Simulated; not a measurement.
# TiWC2: from a guess to a relaxed structure, part 2 of 4

Aim: relax a trial structure of TiWC2 and see where it ends.

DFT PBE, scalar-relativistic, plane waves, PAW. The steps go on from the part before.

**4. Spin check on a coarse mesh**

Contents of input.yaml:

```yaml
crystal:
  lattice:
    - [-1.9834007699, 2.7184838157, 2.7338743787]
    - [1.9834007699, -2.7184838157, 2.7338743787]
    - [1.9834007699, 2.7184838157, -2.7338743787]
  atoms:
    - { symbol: Ti, position: [0.5, 0.5, 0.0], spin: 1.0 }
    - { symbol: W, position: [0.0, 0.0, 0.0] }
    - { symbol: C, position: [0.872416197, 0.5, 0.372416197] }
    - { symbol: C, position: [0.127583803, 0.5, 0.627583803] }
basis:
  ecutwfc: 420
kpoints:
  mp_grid: { grid: [6, 6, 6] }
hamiltonian:
  xc: pbe
scf:
  occupations: { method: gaussian, width: 0.1 }
  lower_state_search: "off"
output:
  forces: true
  stress: true
  eigenvalues: true
  populations: true
magnetization:
  spin_polarized: true
```

Command:

```console
$ dft run input.yaml --threads 1 --pin off --max-ram 2560MiB --backend cpu --events-out ev --progress --plain --runs-dir out
```

Output, shortened:

```text
[...]
SCF converged after 20 iterations
Magnetization: -0.0001 μB (16.9999 up, 17.0001 down)
Absolute magnetization: 0.0002 μB (∫|ρ↑−ρ↓|, with the PAW one-centre terms)
Spin contamination: 0.0000 ħ² per cell (⟨S²⟩ above its minimum at these occupations)
[...]
        0.000000       0.113377       0.000000
        0.000000       0.000000       0.239359
  P = ⅓ Tr σ = 0.0947 GPa (0.947 kbar)
--- Band table (eV; the first three rows and the last of 92) ---
[... band rows left out ...]
[...]
--- Löwdin populations: 4 sites ---
  site symbol       q [e]    m [muB]
     0     Ti     11.2635    -0.0001
     1      W     13.5022     0.0000
     2      C      4.5190    -0.0000
     3      C      4.5190    -0.0000
  spilling = 0.005775 (of n_electrons = 34.000000)
```

Run time: 63 s. Hardware: 1 thread of Intel Xeon at 2.50GHz (Skylake/Cascade Lake), shared host; peak memory 0.43 GiB.

Per atom:

| atom | Löwdin electrons |
| --- | --- |
| Ti1 | 11.26 |
| W2 | 13.50 |
| C3 | 4.52 |
| C4 | 4.52 |

The Löwdin counts miss 0.20 of the 34 electrons, which the atomic orbitals do not span, so they are no charges.

The same cell is solved with trial moments on Ti. The largest site moment that stays is 0.00 μB and the cell's total 0.00 μB. The workflow keeps spin only above 0.25 μB on a site, so the next run goes without spin.

[end of part 2 of 4]
